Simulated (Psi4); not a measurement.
# InH2Cl (SMILES [H][In]([H])[Cl]): CAM-B3LYP/def2-SVP (core potential, sweep point 5)

Aim: the vertical ionisation energy of InH2Cl at CAM-B3LYP/def2-SVP (core potential, sweep point 5), from 2 runs. 

Program for the calculation: Psi4 1.11.

4 further runs of the same task are left out: 4 set aside as unsound or not needed.

## Step 1: The structure to begin with

InH2Cl: 4 atoms, total charge 0, spin state singlet. As SMILES, `[H][In]([H])[Cl]`. The shape comes from GFN2-xTB, which is rough for such elements, and wasn't checked as a minimum.

Bond lengths: In1–Cl4 2.278 Å, In1–H2 1.713 Å, In1–H3 1.713 Å. Angles: H2–In1–Cl4 120.3°, H3–In1–Cl4 120.3°, H2–In1–H3 119.4°.

## Step 2: A single-point energy at CAM-B3LYP/def2-SVP (core potential, sweep point 5)

Input file job.inp:

```
memory 1600 MB

molecule system {
  In     0.070210     0.117850    -0.000370
  H      1.783010     0.101380     0.011370
  H     -0.755080     1.618480    -0.019870
  Cl    -1.098140    -1.837720     0.008870
  symmetry c1
}

set globals {
  basis def2-SVP
  puream true
  scf_type pk
  dft_radial_points 75
  dft_spherical_points 302
}

E, wfn = energy("cam-b3lyp", return_wfn=True)
```

The run is started by

```sh
$ psi4 -i job.inp -o job.out -n 1
```

job.out:

```text
[...]
    !!!  WARNING: ECP capability is in beta. Please check occupations closely.  !!!
[...]
  Running in c1 symmetry.
[...]
  Nuclear repulsion =  101.265289562941149
[...]
  Multiplicity = 1
[...]
  Nalpha       = 20
  Nbeta        = 20
[...]
    Number of basis functions: 54
[...]
   @RKS iter   1:  -651.34822477845262   -1.11808e+00   5.23045e-03 ADIIS/DIIS
[...]
   @RKS iter   7:  -651.39316026058964   -2.18677e-08   4.67390e-07 DIIS
[...]
    Orbital Energies [Eh]
    ---------------------
    Doubly Occupied:
       1A   -101.549253     2A     -9.504362     3A     -7.271404
       4A     -7.266491     5A     -7.265266     6A     -4.775857
       7A     -3.186419     8A     -3.177602     9A     -3.173983
      10A     -0.904354    11A     -0.865867    12A     -0.864781
      13A     -0.862494    14A     -0.860450    15A     -0.828053
      16A     -0.512330    17A     -0.395423    18A     -0.392654
      19A     -0.376233    20A     -0.342646
[...]
  @RKS Final Energy:  -651.39316026058964
   => Energetics <=
    Nuclear Repulsion Energy =            101.2652895629411489
    One-Electron Energy =               -1173.3064158553274865
    Two-Electron Energy =                 454.8066123861456731
    DFT Exchange-Correlation Energy =     -34.1586463543489671
    Empirical Dispersion Energy =           0.0000000000000000
    VV10 Nonlocal Energy =                  0.0000000000000000
    Total Energy =                       -651.3931602605896387
[...]
 Multipole Moments:
 ------------------------------------------------------------------------------------
     Multipole            Electronic (a.u.)      Nuclear  (a.u.)        Total (a.u.)
 ------------------------------------------------------------------------------------
 L = 1.  Multiply by 2.5417464519 to convert [e a0] to [Debye]
 Dipole X            :         16.3182764          -15.9692307            0.3490457
 Dipole Y            :         27.3160980          -26.7309688            0.5851292
 Dipole Z            :         -0.1276998            0.1252654           -0.0024344
 Magnitude           :                                                    0.6813333
[...]
```

Run time: 3.3 s. Hardware: 1 thread of Intel Xeon Platinum 8488C (Sapphire Rapids), shared host; peak memory 0.34 GiB.

## Step 3: The doublet cation, same level

Input file input.inp:

```
memory 1600 mb

molecule geom {
  1 2
  In     0.070210     0.117850    -0.000370
  H      1.783010     0.101380     0.011370
  H     -0.755080     1.618480    -0.019870
  Cl    -1.098140    -1.837720     0.008870
  symmetry c1
}

set basis def2-SVP
set reference uks
set puream true
set scf_type pk
set dft_radial_points 75
set dft_spherical_points 302
set maxiter 150

e_tot, wfn = energy("cam-b3lyp", return_wfn=True)
print_variables()
```

The run is started by

```sh
$ psi4 -n 1 input.inp input.out
```

input.out:

```text
[...]
    !!!  WARNING: ECP capability is in beta. Please check occupations closely.  !!!
[...]
  Running in c1 symmetry.
[...]
  Nuclear repulsion =  101.265289562941149
[...]
  Multiplicity = 2
[...]
  Nalpha       = 20
  Nbeta        = 19
[...]
    Number of basis functions: 54
[...]
   @UKS iter   1:  -650.97375794431798   -7.43610e-01   4.01285e-03 ADIIS/DIIS
[...]
   @UKS iter  10:  -651.00733794026405   -3.81739e-07   8.55019e-07 DIIS
[...]
   @S^2 Observed:                7.735170848E-01
[...]
    Orbital Energies [Eh]
    ---------------------
    Alpha Occupied:
       1A   -101.824731     2A     -9.777909     3A     -7.546485
       4A     -7.542433     5A     -7.537036     6A     -5.033057
       7A     -3.439433     8A     -3.435105     9A     -3.434796
      10A     -1.163903    11A     -1.124105    12A     -1.123453
      13A     -1.116910    14A     -1.116134    15A     -1.087218
      16A     -0.771619    17A     -0.665019    18A     -0.651465
      19A     -0.621415    20A     -0.621386
    Alpha Virtual:
      21A     -0.243352    22A     -0.219862    23A     -0.125408
      24A     -0.085399    25A     -0.036183    26A     -0.007703
[...]
  @UKS Final Energy:  -651.00733794026405
   => Energetics <=
    Nuclear Repulsion Energy =            101.2652895629411489
    One-Electron Energy =               -1162.9599850634690483
    Two-Electron Energy =                 444.6417771591747510
    DFT Exchange-Correlation Energy =     -33.9544195989109880
    Empirical Dispersion Energy =           0.0000000000000000
    VV10 Nonlocal Energy =                  0.0000000000000000
    Total Energy =                       -651.0073379402640512
[...]
 Multipole Moments:
 ------------------------------------------------------------------------------------
     Multipole            Electronic (a.u.)      Nuclear  (a.u.)        Total (a.u.)
 ------------------------------------------------------------------------------------
 L = 1.  Multiply by 2.5417464519 to convert [e a0] to [Debye]
 Dipole X            :         16.4320610          -15.9692307            0.4628303
 Dipole Y            :         27.5049689          -26.7309688            0.7740001
 Dipole Z            :         -0.1288361            0.1252654           -0.0035708
 Magnitude           :                                                    0.9018319
[...]
```

Run time: 4.8 s. Hardware: 1 thread of Intel Xeon Platinum 8488C (Sapphire Rapids), shared host; peak memory 0.34 GiB.

## Step 4: Summary of results

At CAM-B3LYP/def2-SVP (core potential, sweep point 5):

| quantity | value |
| --- | --- |
| singlet InH2Cl: total energy | -651.39316 Eh |
| singlet InH2Cl: dipole moment | 1.73 D |
| singlet InH2Cl: HOMO energy | -9.32 eV |
| singlet InH2Cl: LUMO energy | -0.95 eV |
| singlet InH2Cl: HOMO–LUMO gap | 8.37 eV |
| doublet cation: total energy | -651.00734 Eh |
| doublet cation: HOMO energy (highest over α and β) | -16.07 eV |
| doublet cation: LUMO energy (lowest over α and β) | -11.66 eV |
| doublet cation: ⟨S²⟩ | 0.774 |
| vertical ionisation energy (to the doublet cation) | 10.499 eV |

**Reading.** Removing an electron at fixed nuclei costs 10.50 eV (242 kcal/mol). −ε(HOMO) before ionisation, 9.32 eV, is 1.17 eV below this ionisation energy.
